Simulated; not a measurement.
# PbOS: the cell at several levels of theory, part 3 of 4

The system is a free-standing Janus 2H monolayer of PbOS, a generated structure that needn't be the ground state.

Plane waves.

## Step 4: Relaxing with PBEsol

The cell of step 2 is the starting point.

Input file input.yaml:

```yaml
crystal:
  lattice:
    - [3.5190072206, 0.0, 0.0]
    - [-1.7595036103, 3.0475496491, 0.0]
    - [0.0, 0.0, 29.7806836792]
  atoms:
    - { symbol: Pb, position: [0.3333333333, 0.6666666667, 0.3100327428] }
    - { symbol: O, position: [0.6666666667, 0.3333333333, 0.3476625932] }
    - { symbol: S, position: [0.6666666667, 0.3333333333, 0.2489326075] }
  periodic: [true, true, false]
kpoints:
  mp_grid: { grid: [12, 12, 1] }
hamiltonian:
  xc: pbesol
scf:
  occupations: { method: fermi_dirac, width: 0.02 }
relax:
  f_tol: 0.005
  cell: {}
```

Run with:

```bash
$ dft run input.yaml --threads 4 --pin off --max-ram 5529MiB --backend cpu --events-out ev --progress --plain --runs-dir out
```

Output:

```text
Warning: RAYON_NUM_THREADS=4 ignored (pool sized by the plan → 4); use --threads N
Engine: dft, aarch64-unknown-linux-gnu
Pseudopotentials: kind: paw
Pseudopotential: Pb, paw, valence charge 14, recommended cutoff 420 eV (normal), Pb.paw
Pseudopotential: O, paw, valence charge 6, recommended cutoff 420 eV (normal), O.paw
Pseudopotential: S, paw, valence charge 6, recommended cutoff 420 eV (normal), S.paw
Functional definition: PBEsol
  exchange = pbesol_x
  correlation = pbesol_c
Crystal: 3 atoms, lattice volume = 319.378 Å³
Basis set: ecut = 420 eV, 6189 PW (Γ), exchange–correlation on 48×48×400 points (8 copies of the dense FFT grid, shifted against one another)
Bands: 17, of which v1, the nominal top of the filled ones, is band 13 counted from 1 (12 counted from 0)
Symmetry: 6 space group operations
Space group: P3m1 (ITA 156), of the structure as read, at distance tolerance 6.8e-5 Å
k-points: 19 of 144 (time reversal used)
Non-local potential: Pb, projectors of the file, l = 0: 2, l = 1: 2, l = 2: 2, l = 3: 2
Non-local potential: O, projectors of the file, l = 0: 2, l = 1: 2, l = 2: 1
Non-local potential: S, projectors of the file, l = 0: 2, l = 1: 2, l = 2: 2
PAW form: soft (Blöchl's): semilocal exchange-correlation on the pseudo side does not see the compensation charge
PAW frozen core: Pb, regenerated for the run's functional, and the local potential with it (the file was generated under x = pbe(κ = 0.804, μ = 0.2195149727645171), c = pbe(β = 0.06672455060314922))
PAW frozen core: O, regenerated for the run's functional, and the local potential with it (the file was generated under x = pbe(κ = 0.804, μ = 0.2195149727645171), c = pbe(β = 0.06672455060314922))
PAW frozen core: S, regenerated for the run's functional, and the local potential with it (the file was generated under x = pbe(κ = 0.804, μ = 0.2195149727645171), c = pbe(β = 0.06672455060314922))
PAW one-centre angular grid: Pb, 590 points (default); XC on 64 Gauss nodes
PAW one-centre angular grid: O, 110 points (default); XC on 64 Gauss nodes
PAW one-centre angular grid: S, 110 points (default); XC on 64 Gauss nodes
Initial density: superposition of atomic densities (neutral atoms: chi_scale 0, normalization atom), corrected by the library's trained network
Initial wavefunctions: pseudopotential atomic-orbital guess
Functional: x = pbesol(κ = 0.804, μ = 0.12345679012345678), c = pbesol(β = 0.046)
SCF iter   1: F=—  HF=-13198.188828 eV  |F-HF|=—  |Δ(HF+E_count)|=         —  Δρ=5.69e-3  dr2=8.75e-2  ethr=1.77e-3  ⟨swp⟩=16.6  Hψ=3632  notcnv=0
preconditioner: auto → LDOS  [insulator: Δε(μ)=0.160 eV  Ē_g=14.224 eV  σ=0.020 eV  W_gap=0.85  n_scr=16 (ndim 8)  ℏωp=10.6 eV  f_vac=0.784  D(μ)=0.63/eV (n_scr^D=4)  ε∞_Penn≈1.6  β→1.0]
SCF iter   2: F=—  HF=-13198.198940 eV  |F-HF|=—  |Δ(HF+E_count)|=   1.01e-2  Δρ=6.98e-3  dr2=1.61e-1  ethr=3.37e-4  ⟨swp⟩=4.3  Hψ=1003  notcnv=0
SCF iter   3: F=—  HF=-13198.167389 eV  |F-HF|=—  |Δ(HF+E_count)|=   3.16e-2  Δρ=7.08e-4  dr2=2.52e-3  ethr=3.37e-4  ⟨swp⟩=3.1  Hψ=714  notcnv=0
SCF iter   4: F=—  HF=-13198.167627 eV  |F-HF|=—  |Δ(HF+E_count)|=   2.38e-4  Δρ=1.14e-4  dr2=5.51e-5  ethr=9.68e-6  ⟨swp⟩=3.4  Hψ=817  notcnv=0
SCF iter   5: F=—  HF=-13198.167695 eV  |F-HF|=—  |Δ(HF+E_count)|=   6.86e-5  Δρ=4.26e-5  dr2=1.68e-5  ethr=2.12e-7  ⟨swp⟩=3.6  Hψ=819  notcnv=0
SCF iter   6: F=—  HF=-13198.167701 eV  |F-HF|=—  |Δ(HF+E_count)|=   5.33e-6  Δρ=1.17e-5  dr2=1.20e-6  ethr=6.48e-8  ⟨swp⟩=3.3  Hψ=601  notcnv=0
SCF iter   7: F=-13198.167701 eV  HF=-13198.167701 eV  |F-HF|=1.49e-7  |Δ(HF+E_count)|=   2.04e-7  Δρ=2.96e-6  dr2=4.61e-8  ethr=3.85e-10  ⟨swp⟩=5.6  Hψ=1979  notcnv=0
SCF 1 converged in 7 iterations: F = -13198.167701 eV  dr2 = 4.61e-8
relax step   1: F+E_penalty+E_count = -13198.16770111 eV  Δ(F+E_penalty+E_count) = +0.000e0 eV  max|allowed force component| = 2.834e-1 eV/Å  Δτ_max = 0.0000 Å  P = -2.127 N/m  Ω = 319.378 Å³  fix = [c, alpha, beta]  reactions: c +0.000 N/m  (7 SCF iters, dr2 threshold 1.00e-7 eV, accepted)
Crystal: 3 atoms, lattice volume = 310.224 Å³
Basis set: ecut = 420 eV, 6045 PW (Γ), exchange–correlation on 48×48×400 points (8 copies of the dense FFT grid, shifted against one another)
Initial density: handed on by an earlier stage of this run
Initial wavefunctions: those handed on with the density
iter 1 solved again at ethr=1.33e-4 eV; its pass at ethr=3.10e-3 eV (dr2=3.47e-2 eV) is discarded
SCF iter   1: F=—  HF=-13198.197643 eV  |F-HF|=—  |Δ(HF+E_count)|=         —  Δρ=3.33e-3  dr2=3.46e-2  ethr=1.33e-4  ⟨swp⟩=2.9  Hψ=3264  notcnv=0
preconditioner: auto → LDOS  [insulator: Δε(μ)=0.148 eV  Ē_g=14.527 eV  σ=0.020 eV  W_gap=0.84  n_scr=16 (ndim 8)  ℏωp=10.7 eV  f_vac=0.786  D(μ)=0.62/eV (n_scr^D=4)  ε∞_Penn≈1.5  β→1.0]
SCF iter   2: F=—  HF=-13198.218513 eV  |F-HF|=—  |Δ(HF+E_count)|=   2.09e-2  Δρ=6.62e-3  dr2=2.53e-1  ethr=1.33e-4  ⟨swp⟩=3.9  Hψ=783  notcnv=0  recentre
SCF iter   3: F=—  HF=-13198.193321 eV  |F-HF|=—  |Δ(HF+E_count)|=   2.52e-2  Δρ=1.45e-3  dr2=1.14e-2  ethr=1.33e-4  ⟨swp⟩=4.1  Hψ=929  notcnv=0
SCF iter   4: F=—  HF=-13198.192227 eV  |F-HF|=—  |Δ(HF+E_count)|=   1.09e-3  Δρ=2.65e-4  dr2=9.29e-5  ethr=4.38e-5  ⟨swp⟩=2.5  Hψ=525  notcnv=0
SCF iter   5: F=—  HF=-13198.192260 eV  |F-HF|=—  |Δ(HF+E_count)|=   3.27e-5  Δρ=8.83e-5  dr2=1.95e-5  ethr=3.57e-7  ⟨swp⟩=3.7  Hψ=893  notcnv=0
SCF iter   6: F=—  HF=-13198.192257 eV  |F-HF|=—  |Δ(HF+E_count)|=   2.60e-6  Δρ=1.79e-5  dr2=7.62e-7  ethr=7.49e-8  ⟨swp⟩=3.6  Hψ=710  notcnv=0
SCF iter   7: F=-13198.192258 eV  HF=-13198.192258 eV  |F-HF|=2.04e-7  |Δ(HF+E_count)|=   7.34e-7  Δρ=4.46e-6  dr2=4.67e-8  ethr=1.15e-9  ⟨swp⟩=8.1  Hψ=1758  notcnv=0
SCF 2 converged in 7 iterations: F = -13198.192258 eV  dr2 = 4.67e-8
relax step   2: F+E_penalty+E_count = -13198.19225797 eV  Δ(F+E_penalty+E_count) = -2.456e-2 eV  max|allowed force component| = 3.205e-1 eV/Å  Δτ_max = 0.0419 Å  P = -0.024 N/m  Ω = 310.224 Å³  energy of the carried Pulay correction = +2.224e-3 eV  fix = [c, alpha, beta]  reactions: c -0.000 N/m  (7 SCF iters, dr2 threshold 3.00e-7 eV, accepted)
Crystal: 3 atoms, lattice volume = 305.930 Å³
Basis set: ecut = 420 eV, 5943 PW (Γ), exchange–correlation on 48×48×400 points (8 copies of the dense FFT grid, shifted against one another)
iter 1 solved again at ethr=3.23e-5 eV; its pass at ethr=3.10e-3 eV (dr2=8.40e-3 eV) is discarded
SCF iter   1: F=—  HF=-13198.197281 eV  |F-HF|=—  |Δ(HF+E_count)|=         —  Δρ=2.16e-3  dr2=7.69e-3  ethr=3.23e-5  ⟨swp⟩=3.7  Hψ=3394  notcnv=0
preconditioner: auto → LDOS  [insulator: Δε(μ)=0.172 eV  Ē_g=14.485 eV  σ=0.020 eV  W_gap=0.90  n_scr=16 (ndim 8)  ℏωp=10.8 eV  f_vac=0.784  D(μ)=0.66/eV (n_scr^D=4)  ε∞_Penn≈1.6  β→1.0]
SCF iter   2: F=—  HF=-13198.197095 eV  |F-HF|=—  |Δ(HF+E_count)|=   1.86e-4  Δρ=1.24e-3  dr2=8.93e-3  ethr=2.96e-5  ⟨swp⟩=3.0  Hψ=666  notcnv=0
SCF iter   3: F=—  HF=-13198.196227 eV  |F-HF|=—  |Δ(HF+E_count)|=   8.68e-4  Δρ=3.66e-4  dr2=8.87e-4  ethr=2.96e-5  ⟨swp⟩=3.5  Hψ=712  notcnv=0
SCF iter   4: F=—  HF=-13198.196135 eV  |F-HF|=—  |Δ(HF+E_count)|=   9.20e-5  Δρ=5.54e-5  dr2=5.53e-6  ethr=3.41e-6  ⟨swp⟩=2.7  Hψ=570  notcnv=0  defer=1
SCF iter   5: F=—  HF=-13198.196153 eV  |F-HF|=—  |Δ(HF+E_count)|=   1.79e-5  Δρ=1.96e-5  dr2=1.39e-6  ethr=2.13e-8  ⟨swp⟩=4.1  Hψ=925  notcnv=0
SCF iter   6: F=-13198.196153 eV  HF=-13198.196153 eV  |F-HF|=1.70e-7  |Δ(HF+E_count)|=   2.23e-7  Δρ=5.30e-6  dr2=8.47e-8  ethr=1.15e-9  ⟨swp⟩=5.6  Hψ=1898  notcnv=0
SCF 3 converged in 6 iterations: F = -13198.196153 eV  dr2 = 8.47e-8
relax step   3: F+E_penalty+E_count = -13198.19615276 eV  Δ(F+E_penalty+E_count) = -3.895e-3 eV  max|allowed force component| = 1.619e-1 eV/Å  Δτ_max = 0.0383 Å  P = +0.438 N/m  Ω = 305.930 Å³  energy of the carried Pulay correction = +3.290e-3 eV  fix = [c, alpha, beta]  reactions: c +0.000 N/m  (6 SCF iters, dr2 threshold 3.00e-7 eV, accepted)
Crystal: 3 atoms, lattice volume = 308.974 Å³
Basis set: ecut = 420 eV, 5997 PW (Γ), exchange–correlation on 48×48×400 points (8 copies of the dense FFT grid, shifted against one another)
iter 1 solved again at ethr=8.64e-6 eV; its pass at ethr=3.10e-3 eV (dr2=2.25e-3 eV) is discarded
SCF iter   1: F=—  HF=-13198.198899 eV  |F-HF|=—  |Δ(HF+E_count)|=         —  Δρ=1.29e-3  dr2=2.16e-3  ethr=8.64e-6  ⟨swp⟩=3.1  Hψ=3295  notcnv=0
preconditioner: auto → LDOS  [insulator: Δε(μ)=0.153 eV  Ē_g=14.483 eV  σ=0.020 eV  W_gap=0.85  n_scr=16 (ndim 8)  ℏωp=10.8 eV  f_vac=0.785  D(μ)=0.67/eV (n_scr^D=4)  ε∞_Penn≈1.6  β→1.0]
SCF iter   2: F=—  HF=-13198.198380 eV  |F-HF|=—  |Δ(HF+E_count)|=   5.19e-4  Δρ=3.21e-4  dr2=4.04e-4  ethr=8.33e-6  ⟨swp⟩=2.4  Hψ=685  notcnv=0
SCF iter   3: F=—  HF=-13198.198290 eV  |F-HF|=—  |Δ(HF+E_count)|=   9.04e-5  Δρ=7.75e-5  dr2=3.13e-5  ethr=1.55e-6  ⟨swp⟩=3.4  Hψ=850  notcnv=0
SCF iter   4: F=—  HF=-13198.198296 eV  |F-HF|=—  |Δ(HF+E_count)|=   6.61e-6  Δρ=2.37e-5  dr2=3.06e-6  ethr=1.20e-7  ⟨swp⟩=2.9  Hψ=729  notcnv=0
SCF iter   5: F=-13198.198296 eV  HF=-13198.198296 eV  |F-HF|=2.10e-7  |Δ(HF+E_count)|=   1.40e-7  Δρ=6.27e-6  dr2=1.47e-7  ethr=1.15e-9  ⟨swp⟩=5.9  Hψ=2063  notcnv=0
SCF 4 converged in 5 iterations: F = -13198.198296 eV  dr2 = 1.47e-7
relax step   4: F+E_penalty+E_count = -13198.19829642 eV  Δ(F+E_penalty+E_count) = -2.144e-3 eV  max|allowed force component| = 8.898e-2 eV/Å  Δτ_max = 0.0210 Å  P = +0.033 N/m  Ω = 308.974 Å³  energy of the carried Pulay correction = +2.533e-3 eV  fix = [c, alpha, beta]  reactions: c +0.000 N/m  (5 SCF iters, dr2 threshold 3.00e-7 eV, accepted)
Crystal: 3 atoms, lattice volume = 308.823 Å³
iter 1 solved again at ethr=1.43e-6 eV; its pass at ethr=3.10e-3 eV (dr2=3.71e-4 eV) is discarded
SCF iter   1: F=—  HF=-13198.198841 eV  |F-HF|=—  |Δ(HF+E_count)|=         —  Δρ=3.71e-4  dr2=3.67e-4  ethr=1.43e-6  ⟨swp⟩=3.2  Hψ=2829  notcnv=0
preconditioner: auto → LDOS  [insulator: Δε(μ)=0.165 eV  Ē_g=14.476 eV  σ=0.020 eV  W_gap=0.88  n_scr=16 (ndim 8)  ℏωp=10.8 eV  f_vac=0.785  D(μ)=0.66/eV (n_scr^D=4)  ε∞_Penn≈1.6  β→1.0]
SCF iter   2: F=—  HF=-13198.198763 eV  |F-HF|=—  |Δ(HF+E_count)|=   7.86e-5  Δρ=1.44e-4  dr2=8.73e-5  ethr=1.41e-6  ⟨swp⟩=2.4  Hψ=677  notcnv=0
SCF iter   3: F=—  HF=-13198.198771 eV  |F-HF|=—  |Δ(HF+E_count)|=   8.30e-6  Δρ=2.50e-5  dr2=2.34e-6  ethr=3.36e-7  ⟨swp⟩=3.3  Hψ=746  notcnv=0
SCF iter   4: F=-13198.198771 eV  HF=-13198.198771 eV  |F-HF|=1.49e-7  |Δ(HF+E_count)|=   4.85e-7  Δρ=5.22e-6  dr2=7.47e-8  ethr=1.15e-9  ⟨swp⟩=8.1  Hψ=1876  notcnv=0
SCF 5 converged in 4 iterations: F = -13198.198771 eV  dr2 = 7.47e-8
relax step   5: F+E_penalty+E_count = -13198.19877076 eV  Δ(F+E_penalty+E_count) = -4.743e-4 eV  max|allowed force component| = 5.852e-3 eV/Å  Δτ_max = 0.0054 Å  P = +0.007 N/m  Ω = 308.823 Å³  energy of the carried Pulay correction = +2.570e-3 eV  fix = [c, alpha, beta]  reactions: c +0.000 N/m  (4 SCF iters, dr2 threshold 3.00e-7 eV, accepted)
Crystal: 3 atoms, lattice volume = 308.855 Å³
iter 1 solved again at ethr=7.12e-9 eV; its pass at ethr=3.10e-3 eV (dr2=1.85e-6 eV) is discarded
SCF iter   1: F=—  HF=-13198.198721 eV  |F-HF|=—  |Δ(HF+E_count)|=         —  Δρ=1.58e-5  dr2=1.77e-6  ethr=7.12e-9  ⟨swp⟩=3.9  Hψ=2976  notcnv=0
preconditioner: auto → LDOS  [insulator: Δε(μ)=0.168 eV  Ē_g=14.476 eV  σ=0.020 eV  W_gap=0.89  n_scr=16 (ndim 8)  ℏωp=10.8 eV  f_vac=0.785  D(μ)=0.66/eV (n_scr^D=4)  ε∞_Penn≈1.6  β→1.0]
SCF iter   2: F=—  HF=-13198.198765 eV  |F-HF|=—  |Δ(HF+E_count)|=   4.35e-5  Δρ=6.80e-6  dr2=7.54e-7  ethr=6.82e-9  ⟨swp⟩=3.2  Hψ=655  notcnv=0
SCF iter   3: F=—  HF=-13198.198765 eV  |F-HF|=—  |Δ(HF+E_count)|=  5.98e-10  Δρ=2.76e-6  dr2=1.10e-7  ethr=2.90e-9  ⟨swp⟩=3.5  Hψ=656  notcnv=0
SCF iter   4: F=-13198.198765 eV  HF=-13198.198765 eV  |F-HF|=1.02e-8  |Δ(HF+E_count)|=   2.62e-8  Δρ=5.88e-7  dr2=9.97e-10  ethr=8.23e-12  ⟨swp⟩=6.9  Hψ=2048  notcnv=0
SCF 6 converged in 4 iterations: F = -13198.198765 eV  dr2 = 9.97e-10
relax step   6: F+E_penalty+E_count = -13198.19876457 eV  Δ(F+E_penalty+E_count) = +6.193e-6 eV  max|allowed force component| = 3.579e-4 eV/Å  Δτ_max = 0.0003 Å  P = -0.000 N/m  Ω = 308.855 Å³  energy of the carried Pulay correction = +2.562e-3 eV  fix = [c, alpha, beta]  reactions: c +0.000 N/m  (4 SCF iters, dr2 threshold 2.14e-9 eV, accepted)
Initial wavefunctions: pseudopotential atomic-orbital guess (no wavefunctions were taken with the density)
iter 1 solved again at ethr=8.18e-7 eV; its pass at ethr=3.10e-3 eV (dr2=2.13e-4 eV) is discarded
SCF iter   1: F=—  HF=-13198.196657 eV  |F-HF|=—  |Δ(HF+E_count)|=         —  Δρ=6.47e-5  dr2=2.51e-6  ethr=8.18e-7  ⟨swp⟩=5.6  Hψ=5208  notcnv=0
preconditioner: auto → LDOS  [insulator: Δε(μ)=0.169 eV  Ē_g=14.476 eV  σ=0.020 eV  W_gap=0.90  n_scr=16 (ndim 8)  ℏωp=10.8 eV  f_vac=0.785  D(μ)=0.66/eV (n_scr^D=4)  ε∞_Penn≈1.6  β→1.0]
SCF iter   2: F=—  HF=-13198.196684 eV  |F-HF|=—  |Δ(HF+E_count)|=   2.70e-5  Δρ=4.08e-5  dr2=6.40e-6  ethr=9.65e-9  ⟨swp⟩=3.5  Hψ=781  notcnv=0
SCF iter   3: F=—  HF=-13198.196683 eV  |F-HF|=—  |Δ(HF+E_count)|=   6.08e-7  Δρ=1.26e-5  dr2=1.08e-6  ethr=9.65e-9  ⟨swp⟩=2.8  Hψ=632  notcnv=0
SCF iter   4: F=—  HF=-13198.196684 eV  |F-HF|=—  |Δ(HF+E_count)|=   1.44e-7  Δρ=2.95e-6  dr2=2.50e-8  ethr=4.17e-9  ⟨swp⟩=2.0  Hψ=438  notcnv=0
SCF iter   5: F=—  HF=-13198.196684 eV  |F-HF|=—  |Δ(HF+E_count)|=   3.84e-8  Δρ=3.10e-7  dr2=9.38e-10  ethr=9.62e-11  ⟨swp⟩=4.0  Hψ=891  notcnv=0
SCF iter   6: F=—  HF=-13198.196684 eV  |F-HF|=—  |Δ(HF+E_count)|=   6.26e-9  Δρ=1.01e-7  dr2=2.71e-11  ethr=3.61e-12  ⟨swp⟩=3.2  Hψ=655  notcnv=0
SCF iter   7: F=-13198.196684 eV  HF=-13198.196684 eV  |F-HF|=1.20e-10  |Δ(HF+E_count)|=   1.79e-9  Δρ=2.12e-8  dr2=1.46e-12  ethr=1.00e-12  ⟨swp⟩=10.5  Hψ=2346  notcnv=0
SCF 7 converged in 7 iterations: F = -13198.196684 eV  dr2 = 1.46e-12
relax step   7: F+E_penalty+E_count = -13198.19668364 eV  Δ(F+E_penalty+E_count) = +2.081e-3 eV  max|allowed force component| = 4.474e-4 eV/Å  Δτ_max = 0.0000 Å  P = -0.040 N/m  Ω = 308.855 Å³  fix = [c, alpha, beta]  reactions: c +0.000 N/m  stress off target by 4.02e-2 N/m on what of the cell is left free  SCF on the basis re-selected at this cell (its energy is not comparable with the rows above)  (7 SCF iters)
basis re-selected at this cell: Δ(F+E_penalty+E_count) = +2.081e-3 eV, ΔP = -0.040 N/m vs the last step (what re-selecting the basis moved, of the pressure what is left beyond the Pulay correction that the steps carried, after the strain that the cell walked since its last selection, with what the two solves' SCF thresholds leave and, on support functions, any second-order correction that the steps lacked; it is no measure of the basis error at this ecutwfc). This SCF's stress stands 4.02e-2 N/m from its target on what of the cell is left free (relax.cell.stress_2d_tol is 5.00e-2 N/m) and its largest allowed force component is 4.47e-4 eV/Å (relax.f_tol is 5.00e-3 eV/Å): within both
SCF converged after 7 iterations
Free energy (F): -13198.196684 eV
Harris-Foulkes:  -13198.196684 eV  (|F-HF|=1.20e-10)
Internal energy: -13198.195660 eV  (E = F + TS)
E sigma→0 (E₀):  -13198.196172 eV
Entropy (-TS):   -0.001024 eV (-0.341 meV/atom)
Fermi energy:    -6.426039 eV
--- Per-component energies (eV) ---
  E_band       = -434.039048
  E_kinetic    = 568.571473
  E_local      = -37791.775297  (includes V_loc(G=0)·N_el)
  E_nonlocal   = 432.512291
  E_hartree    = 18525.810771
  E_xc         = -383.815029
  E_vxc        = -308.541115  (∫ρ·V_xc dr)
  E_paw        = -10998.571412  (= ΣΔE_a)
  E_vpaw       = -386.430338  (= ΣTr[D̂ρ^β])
  E_aug_tail   = 0.002359  (compensation charges beyond the density's cutoff)
  E_ewald      = 16448.909831
  E_core_change = 0.159354  (= ΣΔE_core)
  E_smearing   = -0.001024  (= −TS)
  E_closure    = -0.000000  (closes the sum)
  Σ components = -13198.196684   (vs F -13198.196684, Δ=0.00e0)
--- Forces (eV/Å), atoms counted from 1 ---
  atom   1  Pb     0.00000000     0.00000000    -0.00018387
  atom   2  O      0.00000000     0.00000000    -0.00026286
  atom   3  S      0.00000000     0.00000000     0.00044776
  max |Σ_I F_I| component: 1.03e-6 eV/Å
--- 2D stress c σ (N/m, compression-positive) ---
       -0.040213      -0.000000      -0.000000
       -0.000000      -0.040213      -0.000000
       -0.000000      -0.000000      -0.000000
  P = ½ c Tr σ = -0.0402 N/m
--- Relaxed structure (6 steps of the walk, 6 accepted, 1 SCFs on fresh bases) ---
  F+E_penalty+E_count = -13198.19668364 eV   max|allowed force component| = 4.474e-4 eV/Å   (the final SCF, on the basis selected at the relaxed cell)
  cell:  # Å, volume = 308.8550 Å³
    - [3.4605465264877022, 5.287992547642767e-34, -4.560307177291187e-213]
    - [-1.7302732632438511, 2.996921202916349, -2.268189755391683e-213]
    - [-3.8593005644540904e-212, -4.444645370495319e-212, 29.7806836792]
  atoms:
    - { symbol: Pb, position: [0.3333333333333333, 0.6666666666666666, 0.30990366641398337] }
    - { symbol: O, position: [0.6666666666666666, 0.3333333333333333, 0.34724713290024695] }
    - { symbol: S, position: [0.6666666666666666, 0.3333333333333333, 0.2494771441857698] }
```

It took 17 s on 4 threads of Arm Neoverse V1, shared host; peak memory 0.49 GiB.

The path of the relaxation:

| step | energy change (meV/atom) | largest force (eV/Å) | area (Å²/atom) |
| --- | --- | --- | --- |
| 1 | 0.0 | 0.2834 | 3.575 |
| 2 | -8.2 | 0.3205 | 3.472 |
| 3 | -9.5 | 0.1619 | 3.424 |
| 4 | -10.2 | 0.0890 | 3.458 |
| 5 | -10.4 | 0.0059 | 3.457 |
| 6 | -10.4 | 0.0004 | 3.457 |
| 7 | -9.7 | 0.0004 | 3.457 |

The table lists every geometry solved, with passes on a fresh basis, whose energies don't compare exactly with the rows above.

```
                       before  after    change
                a (Å)   3.519  3.461   -1.66 %
       area (Å²/atom)   3.575  3.457   -3.29 %
shortest distance (Å)   2.320  2.287   -1.45 %
        thickness (Å)   2.940  2.912  -0.029 Å
```

## Step 5: LDA: cell and atoms

It starts from the cell of step 2.

input.yaml: that of step 4 with these lines changed.

```diff
@@ -13,3 +13,3 @@
 hamiltonian:
-  xc: pbesol
+  xc: lda
 scf:
```

Run with:

```bash
$ dft run input.yaml --threads 4 --pin off --max-ram 5529MiB --backend cpu --events-out ev --progress --plain --runs-dir out
```

Output, shortened:

```text
Warning: RAYON_NUM_THREADS=4 ignored (pool sized by the plan → 4); use --threads N
[...]
[... 4 set-up lines as earlier in the session ...]
Functional definition: SPW92
[...]
Crystal: 3 atoms, lattice volume = 319.378 Å³
[...]
  cell:  # Å, volume = 303.1072 Å³
    - [3.4281944309016326, 0.0, -2.3157256529438025e-129]
    - [-1.7140972154508163, 2.9689034662731504, -1.8370651197481792e-129]
    - [-1.9597542384930838e-128, -2.9266463906215255e-128, 29.7806836792]
  atoms:
    - { symbol: Pb, position: [0.3333333333333332, 0.6666666666666664, 0.3100845690829156] }
    - { symbol: O, position: [0.6666666666666665, 0.3333333333333332, 0.34676210711723554] }
    - { symbol: S, position: [0.6666666666666665, 0.3333333333333332, 0.24978126729984895] }
```

Run time: 20 s. Hardware: 4 threads of Arm Neoverse V1, shared host; peak memory 0.48 GiB.

The path of the relaxation:

| step | energy change (meV/atom) | largest force (eV/Å) | area (Å²/atom) |
| --- | --- | --- | --- |
| 1 | 0.0 | 0.5740 | 3.575 |
| 2 | -18.5 | 0.5961 | 3.425 |
| 3 | -25.7 | 0.1491 | 3.363 |
| 4 | -26.4 | 0.0272 | 3.399 |
| 5 | -26.5 | 0.0087 | 3.396 |
| 6 | -26.5 | 0.0008 | 3.396 |
| 7 | -25.2 | 0.0011 | 3.396 |
| 8 | -25.2 | 0.0006 | 3.393 |
| 9 | -25.2 | 0.0006 | 3.393 |

The table lists every geometry solved, with passes on a fresh basis, whose energies don't compare exactly with the rows above.

```
                       before  after    change
                a (Å)   3.519  3.428   -2.58 %
       area (Å²/atom)   3.575  3.393   -5.09 %
shortest distance (Å)   2.320  2.261   -2.57 %
        thickness (Å)   2.940  2.888  -0.052 Å
```

(Continued in part 4 of 4.)
